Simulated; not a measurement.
# SmBeB4: a trial structure relaxed

Where does this trial cell of SmBeB4 go when cell and atoms are let free?

Computed with an electronic-structure code (DFT PBE, scalar-relativistic, plane waves, PAW; 4f electrons in the core of a trivalent norm-conserving potential, unless a step's input says otherwise).

1 further run of the same task is left out (it didn't finish).

## 1. The starting structure

The structure is cubic, space group F-43m (No. 216). The conventional cell has a = 6.229 Å, b = 6.229 Å, c = 6.229 Å, α = 90.00°, β = 90.00°, γ = 90.00°. Around Sm (site symmetry -43m) lie 12 B at 2.58 Å and 4 Be at 2.70 Å. Be (site symmetry -43m) is surrounded by 12 B at 2.58 Å and 4 Sm at 2.70 Å. Around B (site symmetry 3m) lie 6 B at 2.19 to 2.22 Å and 3 Be at 2.58 Å and 3 Sm at 2.58 Å.

Structure file:

```cif
data_structure
_symmetry_space_group_name_H-M 'F-43m'
_symmetry_Int_Tables_number 216
_cell_length_a 6.2291
_cell_length_b 6.2291
_cell_length_c 6.2291
_cell_angle_alpha 90.000
_cell_angle_beta 90.000
_cell_angle_gamma 90.000
_cell_volume 241.70
loop_
_atom_site_label
_atom_site_type_symbol
_atom_site_symmetry_multiplicity
_atom_site_Wyckoff_symbol
_atom_site_fract_x
_atom_site_fract_y
_atom_site_fract_z
_atom_site_occupancy
Sm1 Sm 4 d 0.25000 0.25000 0.75000 1
Be1 Be 4 a 0.00000 0.00000 0.00000 1
B1 B 16 e 0.87413 0.37413 0.87413 1
```

A structure generator made this guess: species swapped into a database cell of YbCdCu4 (F-43m, No. 216), with Sm on the Yb sites, Be on the Cd sites and B on the Cu sites. The dimensions are guesses.

## 2. Probe: one point on a coarse mesh

File input.yaml:

```yaml
crystal:
  lattice:
    - [0.0, 3.11454815, 3.11454815]
    - [3.11454815, 0.0, 3.11454815]
    - [3.11454815, 3.11454815, 0.0]
  atoms:
    - { symbol: Sm, position: [0.25, 0.25, 0.25] }
    - { symbol: Be, position: [0.0, 0.0, 0.0] }
    - { symbol: B, position: [0.62587, 0.62587, 0.12239] }
    - { symbol: B, position: [0.62587, 0.12239, 0.62587] }
    - { symbol: B, position: [0.12239, 0.62587, 0.62587] }
    - { symbol: B, position: [0.62587, 0.62587, 0.62587] }
basis:
  ecutwfc: 690
kpoints:
  mp_grid: { grid: [6, 6, 6] }
hamiltonian:
  xc: pbe
  pseudopotentials:
    kind: paw
    paw: { Sm: "pseudopotentials/pbe/nc/lanthanide_3plus/Sm.nc.paw" }
scf:
  occupations: { method: gaussian, width: 0.1 }
  lower_state_search: "off"
output:
  forces: true
  stress: true
  eigenvalues: true
```

Command:

```bash
$ dft run input.yaml --threads 1 --pin off --max-ram 2560MiB --backend cpu --events-out ev --progress --plain --runs-dir out
```

The log of the run, shortened:

```text
[...]
SCF converged after 6 iterations
Free energy (F): -1800.592046 eV
[...]
E sigma→0 (E₀):  -1800.580349 eV
Entropy (-TS):   -0.023395 eV (-3.899 meV/atom)
Fermi energy:    12.150710 eV
[...]
--- Forces (eV/Å), atoms counted from 1 ---
  atom   1  Sm     0.00000000    -0.00000000    -0.00000000
  atom   2  Be    -0.00000000     0.00000000    -0.00000000
  atom   3  B     -0.05181780    -0.05181780     0.05181780
  atom   4  B     -0.05181780     0.05181780    -0.05181780
  atom   5  B      0.05181780    -0.05181780    -0.05181780
  atom   6  B      0.05181780     0.05181780     0.05181780
[...]
--- Stress (GPa, compression-positive) ---
       -0.655172       0.000000      -0.000000
        0.000000      -0.655172       0.000000
       -0.000000       0.000000      -0.655172
  P = ⅓ Tr σ = -0.6552 GPa (-6.552 kbar)
--- Band table (eV; the first three rows and the last of 16) ---
  k-point 0: bands = ["-27.2263", "-7.0974", "-7.0974", "-7.0974", "-0.4900", "5.8905", "6.9939", "6.9939", "6.9939", "8.9939", "8.9939", "9.6769", "9.6769", "9.6769", "12.4769", "16.3831", "16.3831", "16.3831", "20.0758"]
[...]
```

Run time: 8.4 s. Hardware: 1 thread of Intel Xeon at 2.50GHz (Skylake/Cascade Lake), shared host; peak memory 0.33 GiB.

From the probe: pressure -0.7 GPa, largest force 0.09 eV/Å, gap on this mesh none (metal). The relaxation goes to the converged mesh at once.

## 3. Full relaxation

input.yaml, as its differences from that of step 2:

```diff
@@ -15,3 +15,3 @@
 kpoints:
-  mp_grid: { grid: [6, 6, 6] }
+  mp_grid: { grid: [10, 10, 10] }
 hamiltonian:
@@ -23,3 +23,2 @@
   occupations: { method: gaussian, width: 0.1 }
-  lower_state_search: "off"
 output:
@@ -28 +27,6 @@
   eigenvalues: true
+relax:
+  adjacent_minimum: "off"
+  f_tol: 0.01
+  max_steps: 80
+  cell: { stress_tol: 0.05 }
```

Command:

```bash
$ dft run input.yaml --threads 1 --pin off --max-ram 2560MiB --backend cpu --events-out ev --progress --plain --runs-dir out
```

The log of the run:

```text
Warning: RAYON_NUM_THREADS=1 ignored (pool sized by the plan → 1); use --threads N
Sm: read from a norm-conserving record beside PAW files; such a site has no one-centre terms, and under a hybrid no exact exchange with its core (scaled_semilocal), whatever hamiltonian.pseudopotentials.frozen_core_exchange says
Engine: dft, x86_64-unknown-linux-gnu
Pseudopotentials: kind: paw
Pseudopotential: Sm, nc, valence charge 11, recommended cutoff 680.284656 eV (normal), <dir>
Pseudopotential: Be, paw, valence charge 2, recommended cutoff 420 eV (normal), Be.paw
Pseudopotential: B, paw, valence charge 3, recommended cutoff 420 eV (normal), B.paw
Functional definition: PBE
  parameter kappa = 0.804
  parameter beta = 0.06672455060314922
  exchange = pbe_x(kappa = kappa, mu = beta*pi^2/3)
  correlation = pbe_c(beta = beta)
Crystal: 6 atoms, lattice volume = 60.425 Å³
Basis set: ecut = 690 eV, 2445 PW (Γ), exchange–correlation on 80×80×80 points (8 copies of the dense FFT grid, shifted against one another)
Bands: 19, of which v1, the nominal top of the filled ones, is band 13 counted from 1 (12 counted from 0)
Symmetry: 24 space group operations
Space group: F-43m (ITA 216), of the structure as read, at distance tolerance 3.9e-5 Å
k-points: 47 of 1000 (time reversal used)
Non-local potential: Sm, projectors of the file, l = 0: 2, l = 1: 2, l = 2: 2, l = 3: 1
Non-local potential: Be, projectors of the file, l = 0: 2, l = 1: 2, l = 2: 1
Non-local potential: B, projectors of the file, l = 0: 2, l = 1: 2, l = 2: 1
PAW form: soft (Blöchl's): semilocal exchange-correlation on the pseudo side does not see the compensation charge
PAW one-centre angular grid: Be, 110 points (default); XC on 64 Gauss nodes
PAW one-centre angular grid: B, 110 points (default); XC on 64 Gauss nodes
Initial density: superposition of atomic densities (chi_scale 0.1, normalization cell, long waves kept (reshape's long-wave potential 0.00 eV rms))
Initial wavefunctions: pseudopotential atomic-orbital guess
Functional: x = pbe(κ = 0.804, μ = 0.2195149727645171), c = pbe(β = 0.06672455060314922)
SCF iter   1: F=—  HF=-1801.069923 eV  |F-HF|=—  |Δ(HF+E_count)|=         —  Δρ=3.37e-2  dr2=1.27e0  ethr=3.10e-3  ⟨swp⟩=6.7  Hψ=5326  notcnv=0
preconditioner: auto → Kerker (q_TF=auto, 2.355 Å⁻¹)  [metal: Δε(μ)=0.015 eV  Ē_g=12.065 eV  σ=0.100 eV  W_gap=0.08  n_scr=14 (ndim 8)  ℏωp=22.9 eV  f_vac=0.000  D(μ)=4.36/eV (n_scr^D=58)]
SCF iter   2: F=—  HF=-1800.783852 eV  |F-HF|=—  |Δ(HF+E_count)|=   2.86e-1  Δρ=2.02e-2  dr2=4.72e-1  ethr=3.10e-3  ⟨swp⟩=2.0  Hψ=1597  notcnv=0  defer=37
SCF iter   3: F=—  HF=-1800.618857 eV  |F-HF|=—  |Δ(HF+E_count)|=   1.65e-1  Δρ=2.03e-3  dr2=3.09e-3  ethr=1.89e-3  ⟨swp⟩=2.9  Hψ=1596  notcnv=0  defer=61
SCF iter   4: F=—  HF=-1800.616920 eV  |F-HF|=—  |Δ(HF+E_count)|=   1.94e-3  Δρ=2.79e-4  dr2=3.78e-5  ethr=1.24e-5  ⟨swp⟩=2.4  Hψ=1392  notcnv=0  defer=63
SCF iter   5: F=—  HF=-1800.616915 eV  |F-HF|=—  |Δ(HF+E_count)|=   4.95e-6  Δρ=7.65e-5  dr2=2.75e-6  ethr=1.51e-7  ⟨swp⟩=2.7  Hψ=1520  notcnv=0  defer=63
SCF iter   6: F=-1800.616915 eV  HF=-1800.616915 eV  |F-HF|=8.21e-9  |Δ(HF+E_count)|=   4.17e-7  Δρ=8.23e-6  dr2=3.58e-8  ethr=4.00e-10  ⟨swp⟩=11.0  Hψ=5533  notcnv=0
SCF 1 converged in 6 iterations: F = -1800.616915 eV  dr2 = 3.58e-8
relax step   1: F+E_penalty+E_count = -1800.61691507 eV  Δ(F+E_penalty+E_count) = +0.000e0 eV  max|allowed force component| = 6.097e-2 eV/Å  Δτ_max = 0.0000 Å  P = -0.104 GPa  Ω = 60.425 Å³  (6 SCF iters, dr2 threshold 1.00e-7 eV, accepted)
Crystal: 6 atoms, lattice volume = 60.381 Å³
Initial density: handed on by an earlier stage of this run
Initial wavefunctions: those handed on with the density
iter 1 solved again at ethr=7.26e-7 eV; its pass at ethr=3.10e-3 eV (dr2=1.81e-4 eV) is discarded
SCF iter   1: F=—  HF=-1800.618742 eV  |F-HF|=—  |Δ(HF+E_count)|=         —  Δρ=3.74e-4  dr2=1.86e-4  ethr=7.26e-7  ⟨swp⟩=2.4  Hψ=5928  notcnv=0
preconditioner: auto → Kerker (q_TF=auto, 2.355 Å⁻¹)  [metal: Δε(μ)=0.008 eV  Ē_g=11.802 eV  σ=0.100 eV  W_gap=0.04  n_scr=14 (ndim 8)  ℏωp=22.9 eV  f_vac=0.000  D(μ)=4.61/eV (n_scr^D=58)]
SCF iter   2: F=—  HF=-1800.618700 eV  |F-HF|=—  |Δ(HF+E_count)|=   4.19e-5  Δρ=2.16e-4  dr2=6.52e-5  ethr=7.26e-7  ⟨swp⟩=1.2  Hψ=905  notcnv=0
SCF iter   3: F=-1800.618677 eV  HF=-1800.618677 eV  |F-HF|=1.73e-8  |Δ(HF+E_count)|=   2.28e-5  Δρ=2.52e-5  dr2=2.18e-7  ethr=9.29e-10  ⟨swp⟩=5.9  Hψ=5667  notcnv=0
SCF 2 converged in 3 iterations: F = -1800.618677 eV  dr2 = 2.18e-7
relax step   2: F+E_penalty+E_count = -1800.61867722 eV  Δ(F+E_penalty+E_count) = -1.762e-3 eV  max|allowed force component| = 7.464e-2 eV/Å  Δτ_max = 0.0037 Å  P = +0.005 GPa  Ω = 60.381 Å³  energy of the carried Pulay correction = +1.434e-6 eV  (3 SCF iters, dr2 threshold 2.32e-7 eV, accepted)
Crystal: 6 atoms, lattice volume = 60.277 Å³
iter 1 solved again at ethr=3.09e-5 eV; its pass at ethr=3.10e-3 eV (dr2=7.72e-3 eV) is discarded
SCF iter   1: F=—  HF=-1800.639876 eV  |F-HF|=—  |Δ(HF+E_count)|=         —  Δρ=2.42e-3  dr2=7.96e-3  ethr=3.09e-5  ⟨swp⟩=1.7  Hψ=5938  notcnv=0
preconditioner: auto → Kerker (q_TF=auto, 2.356 Å⁻¹)  [metal: Δε(μ)=0.012 eV  Ē_g=11.821 eV  σ=0.100 eV  W_gap=0.07  n_scr=14 (ndim 8)  ℏωp=22.9 eV  f_vac=0.000  D(μ)=4.55/eV (n_scr^D=58)]
SCF iter   2: F=—  HF=-1800.638032 eV  |F-HF|=—  |Δ(HF+E_count)|=   1.84e-3  Δρ=1.37e-3  dr2=2.67e-3  ethr=3.09e-5  ⟨swp⟩=1.6  Hψ=1001  notcnv=0
SCF iter   3: F=—  HF=-1800.637063 eV  |F-HF|=—  |Δ(HF+E_count)|=   9.69e-4  Δρ=1.41e-4  dr2=6.96e-6  ethr=1.07e-5  ⟨swp⟩=2.0  Hψ=1367  notcnv=0
SCF iter   4: F=—  HF=-1800.637064 eV  |F-HF|=—  |Δ(HF+E_count)|=   6.87e-7  Δρ=2.21e-5  dr2=1.67e-7  ethr=1.39e-9  ⟨swp⟩=8.3  Hψ=5440  notcnv=0
SCF iter   5: F=-1800.637064 eV  HF=-1800.637064 eV  |F-HF|=2.74e-10  |Δ(HF+E_count)|=   1.38e-8  Δρ=2.13e-6  dr2=1.44e-9  ethr=6.70e-10  ⟨swp⟩=3.0  Hψ=3088  notcnv=0
SCF 3 converged in 5 iterations: F = -1800.637064 eV  dr2 = 1.44e-9
relax step   3: F+E_penalty+E_count = -1800.63706370 eV  Δ(F+E_penalty+E_count) = -1.839e-2 eV  max|allowed force component| = 1.597e-1 eV/Å  Δτ_max = 0.0228 Å  P = +0.403 GPa  Ω = 60.277 Å³  energy of the carried Pulay correction = +4.858e-6 eV  (5 SCF iters, dr2 threshold 3.48e-7 eV, accepted)
[... from here on, the SCF cycles and remarks between the steps are left out ...]
relax step   4: F+E_penalty+E_count = -1800.71145857 eV  Δ(F+E_penalty+E_count) = -7.439e-2 eV  max|allowed force component| = 3.288e-1 eV/Å  Δτ_max = 0.0438 Å  P = +0.893 GPa  Ω = 60.414 Å³  energy of the carried Pulay correction = +3.629e-7 eV  (5 SCF iters, dr2 threshold 6.00e-7 eV, accepted)
relax step   5: F+E_penalty+E_count = -1801.00484492 eV  Δ(F+E_penalty+E_count) = -2.934e-1 eV  max|allowed force component| = 6.244e-1 eV/Å  Δτ_max = 0.0847 Å  P = +2.672 GPa  Ω = 60.929 Å³  energy of the carried Pulay correction = -1.654e-5 eV  (5 SCF iters, dr2 threshold 6.00e-7 eV, accepted)
relax step   6: F+E_penalty+E_count = -1801.15223140 eV  Δ(F+E_penalty+E_count) = -1.474e-1 eV  max|allowed force component| = 1.309e0 eV/Å  Δτ_max = 0.1753 Å  P = +13.327 GPa  Ω = 62.734 Å³  energy of the carried Pulay correction = -7.460e-5 eV  (6 SCF iters, dr2 threshold 6.00e-7 eV, accepted)
relax step   7: F+E_penalty+E_count = -1801.28706051 eV  Δ(F+E_penalty+E_count) = -1.348e-1 eV  max|allowed force component| = 6.073e-1 eV/Å  Δτ_max = 0.0715 Å  P = -8.909 GPa  Ω = 70.377 Å³  energy of the carried Pulay correction = -3.028e-4 eV  (6 SCF iters, dr2 threshold 6.00e-7 eV, accepted)
relax step   8: F+E_penalty+E_count = -1801.45348853 eV  Δ(F+E_penalty+E_count) = -1.664e-1 eV  max|allowed force component| = 2.470e-1 eV/Å  Δτ_max = 0.0059 Å  P = -0.047 GPa  Ω = 65.389 Å³  energy of the carried Pulay correction = -1.570e-4 eV  (5 SCF iters, dr2 threshold 6.00e-7 eV, accepted)
relax step   9: F+E_penalty+E_count = -1801.47291247 eV  Δ(F+E_penalty+E_count) = -1.942e-2 eV  max|allowed force component| = 6.105e-2 eV/Å  Δτ_max = 0.0265 Å  P = +0.202 GPa  Ω = 66.411 Å³  energy of the carried Pulay correction = -1.878e-4 eV  (5 SCF iters, dr2 threshold 6.00e-7 eV, accepted)
relax step  10: F+E_penalty+E_count = -1801.47375171 eV  Δ(F+E_penalty+E_count) = -8.392e-4 eV  max|allowed force component| = 8.449e-3 eV/Å  Δτ_max = 0.0048 Å  P = -0.040 GPa  Ω = 66.314 Å³  energy of the carried Pulay correction = -1.849e-4 eV  (5 SCF iters, dr2 threshold 2.33e-7 eV, accepted)
Initial wavefunctions: pseudopotential atomic-orbital guess (no wavefunctions were taken with the density)
iter 1 solved again at ethr=6.93e-6 eV; its pass at ethr=3.10e-3 eV (dr2=1.73e-3 eV) is discarded
SCF iter   1: F=—  HF=-1801.474259 eV  |F-HF|=—  |Δ(HF+E_count)|=         —  Δρ=6.79e-5  dr2=1.97e-7  ethr=6.93e-6  ⟨swp⟩=3.1  Hψ=7362  notcnv=0
eigensolver tolerance schedule: the retry pair's looser diagonalisation over-reported the residual by 8807.66 of it (diagonalisation noise at an unbounded share of the residual, at the tolerance the schedule requests for it); recorded, not acted on — ethr = c·dr2/N_el stays at c = 1.0e-1
preconditioner: auto → Kerker (q_TF=auto, 2.319 Å⁻¹)  [metal: Δε(μ)=0.024 eV  Ē_g=11.656 eV  σ=0.100 eV  W_gap=0.14  n_scr=14 (ndim 8)  ℏωp=21.9 eV  f_vac=0.000  D(μ)=3.55/eV (n_scr^D=26)]
SCF iter   2: F=—  HF=-1801.474257 eV  |F-HF|=—  |Δ(HF+E_count)|=   1.87e-6  Δρ=3.55e-5  dr2=5.67e-8  ethr=7.86e-10  ⟨swp⟩=3.7  Hψ=2198  notcnv=0
SCF iter   3: F=—  HF=-1801.474257 eV  |F-HF|=—  |Δ(HF+E_count)|=   4.07e-7  Δρ=3.46e-6  dr2=1.65e-9  ethr=2.27e-10  ⟨swp⟩=2.3  Hψ=1510  notcnv=0
SCF iter   4: F=—  HF=-1801.474257 eV  |F-HF|=—  |Δ(HF+E_count)|=   2.86e-9  Δρ=8.19e-7  dr2=2.89e-10  ethr=6.60e-12  ⟨swp⟩=2.8  Hψ=1600  notcnv=0
SCF iter   5: F=-1801.474257 eV  HF=-1801.474257 eV  |F-HF|=1.00e-11  |Δ(HF+E_count)|=  8.16e-11  Δρ=1.76e-7  dr2=1.58e-11  ethr=1.00e-12  ⟨swp⟩=6.7  Hψ=4390  notcnv=0
SCF 11 converged in 5 iterations: F = -1801.474257 eV  dr2 = 1.58e-11
relax step  11: F+E_penalty+E_count = -1801.47425727 eV  Δ(F+E_penalty+E_count) = -5.056e-4 eV  max|allowed force component| = 8.450e-3 eV/Å  Δτ_max = 0.0000 Å  P = -0.020 GPa  Ω = 66.314 Å³  stress off target by 1.99e-2 GPa  SCF on the basis re-selected at this cell (its energy is not comparable with the rows above)  (5 SCF iters)
basis re-selected at this cell: Δ(F+E_penalty+E_count) = -5.056e-4 eV, ΔP = +0.020 GPa vs the last step (what re-selecting the basis moved, of the pressure what is left beyond the Pulay correction that the steps carried, after the strain that the cell walked since its last selection, with what the two solves' SCF thresholds leave and, on support functions, any second-order correction that the steps lacked; it is no measure of the basis error at this ecutwfc). This SCF's stress stands 1.99e-2 GPa from its target on what of the cell is left free (relax.cell.stress_tol is 5.00e-2 GPa) and its largest allowed force component is 8.45e-3 eV/Å (relax.f_tol is 1.00e-2 eV/Å): within both
SCF converged after 5 iterations
Free energy (F): -1801.474257 eV
Harris-Foulkes:  -1801.474257 eV  (|F-HF|=1.00e-11)
Internal energy: -1801.456511 eV  (E = F + TS)
E sigma→0 (E₀):  -1801.465384 eV
Entropy (-TS):   -0.017746 eV (-2.958 meV/atom)
Fermi energy:    10.347542 eV
--- Per-component energies (eV) ---
  E_band       = -16.318994
  E_kinetic    = 465.143955
  E_local      = -500.794520  (includes V_loc(G=0)·N_el)
  E_nonlocal   = 85.108717
  E_hartree    = 151.238005
  E_xc         = -417.269354
  E_vxc        = -356.881280  (∫ρ·V_xc dr)
  E_paw        = -373.108574  (= ΣΔE_a)
  E_vpaw       = -11.371925  (= ΣTr[D̂ρ^β])
  E_aug_tail   = -0.000002  (compensation charges beyond the density's cutoff)
  E_ewald      = -1211.774739
  E_smearing   = -0.017746  (= −TS)
  E_closure    = 0.000000  (closes the sum)
  Σ components = -1801.474257   (vs F -1801.474257, Δ=0.00e0)
--- Forces (eV/Å), atoms counted from 1 ---
  atom   1  Sm     0.00000000     0.00000000    -0.00000000
  atom   2  Be    -0.00000000    -0.00000000    -0.00000000
  atom   3  B     -0.00844998    -0.00844998     0.00844998
  atom   4  B     -0.00844998     0.00844998    -0.00844998
  atom   5  B      0.00844998    -0.00844998    -0.00844998
  atom   6  B      0.00844998     0.00844998     0.00844998
  max |Σ_I F_I| component: 7.10e-16 eV/Å
--- Stress (GPa, compression-positive) ---
       -0.019864      -0.000000      -0.000000
       -0.000000      -0.019864       0.000000
       -0.000000       0.000000      -0.019864
  P = ⅓ Tr σ = -0.0199 GPa (-0.199 kbar)
--- Band table (eV; the first three rows and the last of 47) ---
  k-point 0: bands = ["-29.1715", "-8.8311", "-8.8311", "-8.8311", "-2.9241", "4.4895", "5.7519", "5.7519", "5.7519", "7.6549", "7.6549", "7.6549", "8.0447", "8.0447", "11.1402", "15.0924", "15.0924", "15.0924", "18.9515"]
  k-point 1: bands = ["-29.1708", "-8.8602", "-8.8340", "-8.8340", "-2.8481", "4.1812", "5.5727", "5.5727", "5.7436", "7.6294", "7.6294", "8.0211", "8.4809", "8.4809", "11.4541", "14.6213", "14.9780", "14.9780", "18.3643"]
  k-point 2: bands = ["-29.1690", "-8.9344", "-8.8415", "-8.8415", "-2.6432", "3.5197", "5.1972", "5.1972", "5.8021", "7.8745", "7.8745", "8.7897", "9.2721", "9.2721", "12.3149", "13.6621", "14.5198", "14.5198", "17.6862"]
  k-point 46: bands = ["-29.1619", "-9.0138", "-8.9723", "-8.9370", "-2.2306", "3.7020", "3.9279", "3.9947", "7.0189", "8.1650", "8.9095", "9.5115", "10.3675", "12.6557", "13.0214", "13.1138", "13.2411", "15.3102", "15.9112"]
--- Relaxed structure (10 steps of the walk, 10 accepted, 1 SCFs on fresh bases) ---
  F+E_penalty+E_count = -1801.47425727 eV   max|allowed force component| = 8.450e-3 eV/Å   (the final SCF, on the basis selected at the relaxed cell)
  cell:  # Å, volume = 66.3141 Å³
    - [9.744899012912814e-33, 3.2126140848171643, 3.2126140848171643]
    - [3.2126140848171643, 5.095372032895587e-33, 3.2126140848171643]
    - [3.2126140848171643, 3.2126140848171643, 1.703128101995351e-32]
  atoms:
    - { symbol: Sm, position: [0.25, 0.25, 0.25] }
    - { symbol: Be, position: [2.703646393449003e-18, -2.1698792943131493e-18, -6.614070576248622e-19] }
    - { symbol: B, position: [0.652419624968887, 0.652419624968887, 0.04274112509333894] }
    - { symbol: B, position: [0.652419624968887, 0.04274112509333894, 0.652419624968887] }
    - { symbol: B, position: [0.04274112509333894, 0.652419624968887, 0.652419624968887] }
    - { symbol: B, position: [0.652419624968887, 0.652419624968887, 0.652419624968887] }
```

Wall time 4.6 min (1 thread of Intel Xeon at 2.50GHz (Skylake/Cascade Lake), shared host); peak memory 0.42 GiB.

The steps of the relaxation:

```csv
step,energy from step 1 (eV/cell),largest force component (eV/Å),pressure (GPa),volume (Å³)
1,0.0000,0.0610,-0.10,60.42
2,-0.0018,0.0746,0.00,60.38
3,-0.0201,0.1597,0.40,60.28
4,-0.0945,0.3288,0.89,60.41
5,-0.3879,0.6244,2.67,60.93
6,-0.5353,1.3087,13.33,62.73
7,-0.6701,0.6073,-8.91,70.38
8,-0.8366,0.2470,-0.05,65.39
9,-0.8560,0.0611,0.20,66.41
10,-0.8568,0.0084,-0.04,66.31
11,-0.8573,0.0084,-0.02,66.31
```

Step 1 is the start. Step 11 repeats the geometry before it on a plane-wave basis chosen anew for that cell, so its energy need not be comparable with the rows above.

Lengths and angles in the start's conventional setting:

|  | before | after | change |
| --- | --- | --- | --- |
| a (Å) | 6.229 | 6.425 | +3.1 % |
| b (Å) | 6.229 | 6.425 | +3.1 % |
| c (Å) | 6.229 | 6.425 | +3.1 % |
| volume (Å³/atom) | 10.07 | 11.05 | +9.7 % |
| shortest distance (Å) | 2.187 | 1.773 | -18.9 % |
| space group (0.01 Å) | F-43m | F-43m | same |

The run keeps the 24 symmetry operations of the start, so it could not have lowered the symmetry.

(Part 1 of 2 ends here.)
